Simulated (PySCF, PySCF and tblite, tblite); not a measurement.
# C6H7NO: a path driven as rotation about a bond, and NMR exchange

Aim: the barrier and rate of rotation about a bond in C6H7NO (`C=C=C=CCC(N)=O`), and what it does to NMR lines.

Programs: PySCF 2.14.0 with density-fitted response routines of our own, and tblite 0.8.0. All values are computed, except where a source is named. Atoms count from 0 throughout.

## Step 1: The starting structure

15 atoms, charge 0, multiplicity 1; geometry from: force field or distance geometry start.

Bonds of the start (Å): C0–C1 1.31, C0–H8 1.08, C0–H9 1.07, C1–C2 1.19, C2–C3 1.31, C3–C4 1.50, C3–H10 1.09, C4–C5 1.53, C4–H11 1.09, C4–H12 1.10, C5–N6 1.37, C5–O7 1.21, N6–H13 1.01, N6–H14 1.01.

## Step 2: GFN2-xTB relaxation, start minimum

What the job is given:

```
{"job": {"xc": "GFN2-xTB", "basis": "xTB", "kind": "relax"}, "charge": 0, "multiplicity": 1}
C      3.488200     0.607100     0.220800
C      2.320800     0.026000     0.134600
C      1.268500    -0.528200     0.075600
C      0.101100    -1.106300    -0.015800
C     -1.153200    -0.626400     0.655000
C     -2.139000    -0.198500    -0.429700
N     -2.232300     1.152700    -0.632400
O     -2.786700    -0.980700    -1.093500
H      3.945700     0.793800     1.185500
H      4.005200     0.904900    -0.671800
H      0.017000    -2.019600    -0.607900
H     -1.616000    -1.429200     1.237200
H     -0.959300     0.209600     1.341900
H     -2.785800     1.431800    -1.428000
H     -1.478600     1.770900    -0.354700
```

Launch:

```
$ OMP_NUM_THREADS=1 python ens_run.py task.json out
```

One launch serves the whole session.

Standard output:

```text
step      E/eV     max force
  0    -632.91362    5.431
  1    -632.67012    9.317
  2    -633.16326    1.375
  3    -633.23140    0.927
  4    -633.29342    1.100
  5    -633.49970    1.506
  6    -633.57244    1.126
  7    -633.66004    0.836
  8    -633.77371    0.915
  9    -633.82253    0.570
 10    -633.85092    0.504
 11    -633.88261    0.430
 12    -633.90915    0.321
 13    -633.92202    0.340
 14    -633.93327    0.327
 15    -633.94032    0.251
 16    -633.94609    0.241
 17    -633.95156    0.202
 18    -633.95659    0.268
 19    -633.96101    0.216
 20    -633.96501    0.190
 21    -633.96865    0.151
 22    -633.97161    0.175
 23    -633.97432    0.196
 24    -633.97739    0.143
 25    -633.98054    0.168
 26    -633.98300    0.144
 27    -633.98449    0.119
 28    -633.98553    0.099
 29    -633.98664    0.088
 30    -633.98780    0.082
 31    -633.98885    0.089
 32    -633.98978    0.087
 33    -633.99074    0.077
 34    -633.99161    0.075
 35    -633.99217    0.045
 36    -633.99244    0.042
 37    -633.99265    0.038
 38    -633.99288    0.037
 39    -633.99310    0.033
 40    -633.99327    0.029
 41    -633.99341    0.031
 42    -633.99353    0.028
 43    -633.99368    0.028
 44    -633.99384    0.029
 45    -633.99399    0.031
 46    -633.99414    0.038
 47    -633.99433    0.035
 48    -633.99457    0.047
 49    -633.99484    0.041
 50    -633.99507    0.036
 51    -633.99524    0.037
 52    -633.99540    0.036
 53    -633.99560    0.047
 54    -633.99582    0.037
 55    -633.99601    0.035
 56    -633.99618    0.035
 57    -633.99639    0.047
 58    -633.99666    0.062
 59    -633.99699    0.054
 60    -633.99739    0.062
 61    -633.99790    0.088
 62    -633.99861    0.080
 63    -633.99953    0.129
 64    -634.00066    0.086
 65    -634.00138    0.149
 66    -634.00255    0.129
 67    -634.00338    0.108
 68    -634.00471    0.064
 69    -634.00508    0.135
 70    -634.00558    0.069
 71    -634.00614    0.158
 72    -634.00684    0.146
 73    -634.00746    0.123
 74    -634.00828    0.112
 75    -634.00864    0.101
 76    -634.00920    0.069
 77    -634.01002    0.101
 78    -634.01071    0.131
 79    -634.01163    0.091
 80    -634.01256    0.092
 81    -634.01276    0.206
 82    -634.01381    0.128
 83    -634.01427    0.146
 84    -634.01488    0.044
 85    -634.01544    0.049
 86    -634.01582    0.047
 87    -634.01618    0.045
 88    -634.01646    0.047
 89    -634.01677    0.049
 90    -634.01709    0.047
 91    -634.01741    0.051
 92    -634.01785    0.058
 93    -634.01846    0.079
 94    -634.01926    0.097
 95    -634.01997    0.078
 96    -634.02048    0.056
 97    -634.02080    0.109
 98    -634.02121    0.053
 99    -634.02165    0.043
100    -634.02195    0.045
101    -634.02211    0.027
102    -634.02223    0.028
103    -634.02234    0.023
104    -634.02244    0.020
105    -634.02252    0.017
106    -634.02259    0.019
107    -634.02266    0.022
108    -634.02275    0.022
109    -634.02283    0.019
110    -634.02291    0.017
111    -634.02295    0.013
112    -634.02297    0.010
113    -634.02299    0.007
114    -634.02299    0.008
115    -634.02300    0.009
116    -634.02300    0.010
117    -634.02301    0.009
118    -634.02301    0.007
119    -634.02302    0.009
120    -634.02304    0.013
121    -634.02306    0.016
122    -634.02308    0.014
123    -634.02310    0.014
124    -634.02313    0.010
125    -634.02315    0.011
126    -634.02316    0.011
127    -634.02317    0.011
128    -634.02318    0.009
129    -634.02319    0.011
130    -634.02320    0.008
131    -634.02320    0.010
132    -634.02321    0.007
133    -634.02321    0.007
134    -634.02322    0.017
135    -634.02324    0.015
136    -634.02326    0.011
137    -634.02329    0.012
138    -634.02331    0.016
139    -634.02335    0.016
140    -634.02338    0.019
141    -634.02343    0.019
142    -634.02346    0.016
143    -634.02349    0.013
144    -634.02352    0.017
145    -634.02354    0.020
146    -634.02358    0.020
147    -634.02363    0.017
148    -634.02370    0.023
149    -634.02379    0.025
150    -634.02389    0.032
151    -634.02400    0.032
152    -634.02409    0.021
153    -634.02416    0.028
154    -634.02420    0.018
155    -634.02424    0.029
156    -634.02427    0.025
157    -634.02431    0.010
158    -634.02433    0.009
159    -634.02434    0.009
160    -634.02436    0.009
161    -634.02437    0.007
162    -634.02438    0.011
163    -634.02438    0.007
164    -634.02439    0.005
165    -634.02439    0.003
166    -634.02439    0.002
```

Gain 1.111 eV; displacement 0.61 Å root mean square.

## Step 3: Relaxed scan, rotation

What the job is given:

```
{"job": {"xc": "GFN2-xTB", "basis": "xTB", "coordinate": [["t", [4, 5, 6, 13], 0.25], ["t", [4, 5, 6, 14], 0.25], ["t", [7, 5, 6, 13], 0.25], ["t", [7, 5, 6, 14], 0.25]], "kind": "drive"}, "charge": 0, "multiplicity": 1}
C      3.213536     0.900166     0.142897
C      2.133076     0.166280     0.074586
C      1.102875    -0.551180    -0.013719
C      0.010502    -1.278316    -0.068237
C     -1.255530    -0.916495     0.643408
C     -2.155296    -0.078267    -0.271845
N     -1.582598     1.082246    -0.658825
O     -3.270102    -0.410187    -0.594546
H      3.255087     1.786439     0.755767
H      4.104907     0.642609    -0.406005
H     -0.020059    -2.160227    -0.694289
H     -1.808114    -1.811915     0.926797
H     -1.040364    -0.321764     1.533677
H     -2.074439     1.680933    -1.300625
H     -0.617895     1.277666    -0.452088
```

Standard output:

```text
point  coordinate     E/eV
  0     15.900     -633.97753
  1     30.300     -633.84796
  2     45.100     -633.66724
  3     60.400     -633.48694
  4     76.000     -633.35989
  5     91.900     -633.32833
  6    107.600     -633.39156
  7    123.100     -633.53047
  8    138.200     -633.69779
  9    153.000     -633.85171
 10    167.600     -633.97684
 11    181.700     -634.02092
```

The highest point is number 5, 15.0 kcal/mol above the first.

## Step 4: Nudged elastic band, leg 1

The job, as its differences from that of step 3:

```diff
@@ -1,2 +1,2 @@
-{"job": {"xc": "GFN2-xTB", "basis": "xTB", "coordinate": [["t", [4, 5, 6, 13], 0.25], ["t", [4, 5, 6, 14], 0.25], ["t", [7, 5, 6, 13], 0.25], ["t", [7, 5, 6, 14], 0.25]], "kind": "drive"}, "charge": 0, "multiplicity": 1}
+{"job": {"xc": "GFN2-xTB", "basis": "xTB", "kind": "neb"}, "charge": 0, "multiplicity": 1}
 C      3.213536     0.900166     0.142897
```

Standard output:

```text
image   E - E0 / eV
  0       0.0000
  1       0.3018
  2       0.6962
  3       0.4673
  4       0.0782
  5       0.0117
  6       0.0001
```

The highest point is number 2, 16.1 kcal/mol above the first.

## Step 5: Saddle search, leg 1

What the job is given:

```
{"job": {"xc": "GFN2-xTB", "basis": "xTB", "kind": "saddle"}, "charge": 0, "multiplicity": 1}
C      3.213593     0.867735     0.182904
C      2.137350     0.125813     0.152607
C      1.115115    -0.604174     0.087346
C      0.024404    -1.331798     0.055531
C     -1.260974    -0.907732     0.712369
C     -2.002780    -0.110444    -0.337779
N     -1.456403     1.202767    -0.480827
O     -2.911948    -0.537322    -0.995471
H      3.238692     1.796298     0.729897
H      4.113038     0.579226    -0.337044
H     -0.010145    -2.247003    -0.520089
H     -1.851300    -1.775792     1.004653
H     -1.058321    -0.260195     1.564278
H     -2.202248     1.888698    -0.396209
H     -1.088073     1.313924    -1.422163
```

Standard output:

```text
step      E/eV     max force
  0    -633.32818   0.0586
  1    -633.32953   0.1589
  2    -633.32779   0.0392
  3    -633.32909   0.0553
  4    -633.33036   0.1050
  5    -633.32968   0.0108
  6    -633.33042   0.0124
  7    -633.33106   0.0275
  8    -633.33161   0.0294
  9    -633.33207   0.0300
 10    -633.33252   0.0091
 11    -633.33307   0.0094
 12    -633.33352   0.0160
 13    -633.33387   0.0177
 14    -633.33411   0.0181
 15    -633.33427   0.0297
 16    -633.33431   0.0017
lowest wavenumbers (cm-1): -460.2 28.6 39.5 121.0 158.2 216.3
```

Point group C1; 1 imaginary mode, 460i cm⁻¹, carried by H13, H14. Steps downhill from it reached both ends.

## Step 6: Saddle search, other pyramid

What the job is given:

```
{"job": {"xc": "GFN2-xTB", "basis": "xTB", "kind": "saddle"}, "charge": 0, "multiplicity": 1}
C      3.398732     0.738764     0.271083
C      2.268732     0.087731     0.178648
C      1.191801    -0.553768     0.069619
C      0.063101    -1.216642    -0.004963
C     -1.196290    -0.792440     0.700582
C     -2.062079    -0.154055    -0.362646
N     -1.770186     1.237124    -0.520187
O     -2.864955    -0.750645    -1.027004
H      3.488259     1.623719     0.880249
H      4.281262     0.415646    -0.257485
H     -0.019013    -2.093114    -0.634622
H     -1.705243    -1.665821     1.110234
H     -0.972589    -0.060741     1.474298
H     -0.777229     1.346906    -0.712721
H     -1.929169     1.717604     0.362535
```

Standard output:

```text
step      E/eV     max force
  0    -633.19733   0.7101
  1    -633.23309   0.2206
  2    -633.23869   0.1243
  3    -633.24063   0.1587
  4    -633.24215   0.0899
  5    -633.24253   0.2045
  6    -633.24302   0.0520
  7    -633.24352   0.0347
  8    -633.24376   0.0282
  9    -633.24382   0.0028
lowest wavenumbers (cm-1): -440.4 29.5 44.8 115.5 178.3 216.1
```

Point group C1; 1 imaginary mode, 440i cm⁻¹, carried by H13, H14. Steps downhill from it reached both ends.

## Step 7: Shieldings, start: BP86/pcSseg-1

What the job is given:

```
{"job": {"kind": "nmr", "xc": "BP86", "basis": "pcSseg-1", "pop": false}, "charge": 0, "multiplicity": 1}
C      3.213536     0.900166     0.142897
C      2.133076     0.166280     0.074586
C      1.102875    -0.551180    -0.013719
C      0.010502    -1.278316    -0.068237
C     -1.255530    -0.916495     0.643408
C     -2.155296    -0.078267    -0.271845
N     -1.582598     1.082246    -0.658825
O     -3.270102    -0.410187    -0.594546
H      3.255087     1.786439     0.755767
H      4.104907     0.642609    -0.406005
H     -0.020059    -2.160227    -0.694289
H     -1.808114    -1.811915     0.926797
H     -1.040364    -0.321764     1.533677
H     -2.074439     1.680933    -1.300625
H     -0.617895     1.277666    -0.452088
```

Standard output:

```text
coarse grid: 13008 points
cycle   1  E = -362.4436171410  dE =  1.188e+00  |g| = 9.759e-01  |ddm| = 4.028e+00
cycle   2  E = -359.6742078773  dE =  2.769e+00  |g| = 2.848e+00  |ddm| = 3.282e+00
cycle   3  E = -362.4357998315  dE = -2.762e+00  |g| = 8.456e-01  |ddm| = 3.122e+00
cycle   4  E = -362.6211622864  dE = -1.854e-01  |g| = 2.798e-01  |ddm| = 1.026e+00
cycle   5  E = -362.5884972373  dE =  3.267e-02  |g| = 4.153e-01  |ddm| = 5.851e-01
cycle   6  E = -362.6357636848  dE = -4.727e-02  |g| = 1.421e-01  |ddm| = 4.583e-01
cycle   7  E = -362.6414453170  dE = -5.682e-03  |g| = 3.289e-02  |ddm| = 1.403e-01
cycle   8  E = -362.6416606830  dE = -2.154e-04  |g| = 1.408e-02  |ddm| = 3.324e-02
cycle   9  E = -362.6417010429  dE = -4.036e-05  |g| = 5.750e-03  |ddm| = 1.647e-02
cycle  10  E = -362.6417077625  dE = -6.720e-06  |g| = 2.648e-03  |ddm| = 7.598e-03
final grid: 127056 points
cycle  11  E = -362.7216637670  dE = -4.300e-05  |g| = 1.109e-02  |ddm| = 7.311e-02
cycle  12  E = -362.7214908763  dE =  1.729e-04  |g| = 2.933e-02  |ddm| = 3.013e-02
cycle  13  E = -362.7216819011  dE = -1.910e-04  |g| = 5.512e-03  |ddm| = 2.608e-02
cycle  14  E = -362.7216895345  dE = -7.633e-06  |g| = 1.539e-03  |ddm| = 5.575e-03
cycle  15  E = -362.7216902005  dE = -6.660e-07  |g| = 5.024e-04  |ddm| = 1.844e-03
cycle  16  E = -362.7216902647  dE = -6.425e-08  |g| = 2.329e-04  |ddm| = 6.475e-04
cycle  17  E = -362.7216902778  dE = -1.308e-08  |g| = 4.965e-05  |ddm| = 2.675e-04
cycle  18  E = -362.7216902784  dE = -5.447e-10  |g| = 1.666e-05  |ddm| = 5.379e-05
converged SCF energy = -362.7216902784

GIAO shielding tensors (ppm)
atom      isotropic    diamagn.    paramagn.     s11        s22        s33       span
  0 C       85.081     266.377    -181.296     20.531     68.620    166.093    145.562
  1 C        3.850     257.438    -253.588    -29.255     15.952     24.853     54.108
  2 C        8.370     254.330    -245.960    -14.287     10.150     29.248     43.535
  3 C       62.548     264.577    -202.029     -5.555     36.890    156.309    161.864
  4 C      133.014     252.908    -119.894    106.998    134.283    157.761     50.763
  5 C       17.719     246.311    -228.592    -69.751     36.728     86.179    155.929
  6 N      147.344     324.305    -176.961     54.709    161.964    225.358    170.648
  7 O      -99.354     395.699    -495.053   -386.748   -186.786    275.472    662.220
  8 H       26.204      32.437      -6.232     24.554     25.343     28.717      4.163
  9 H       26.143      28.137      -1.994     24.476     25.251     28.703      4.227
 10 H       25.294      30.805      -5.511     22.537     25.960     27.387      4.850
 11 H       28.708      30.434      -1.725     25.884     28.120     32.121      6.237
 12 H       28.369      31.596      -3.227     26.585     27.333     31.189      4.604
 13 H       27.395      30.978      -3.583     23.250     24.172     34.762     11.512
 14 H       26.195      35.252      -9.057     20.132     27.634     30.820     10.688
```

Run time: 26 s. Hardware: 1 thread of Arm Neoverse V2, shared host; peak memory 0.66 GiB.

This run: HOMO -5.71 eV, LUMO -2.74 eV; dipole 3.27 D.

[end of part 1 of 2]
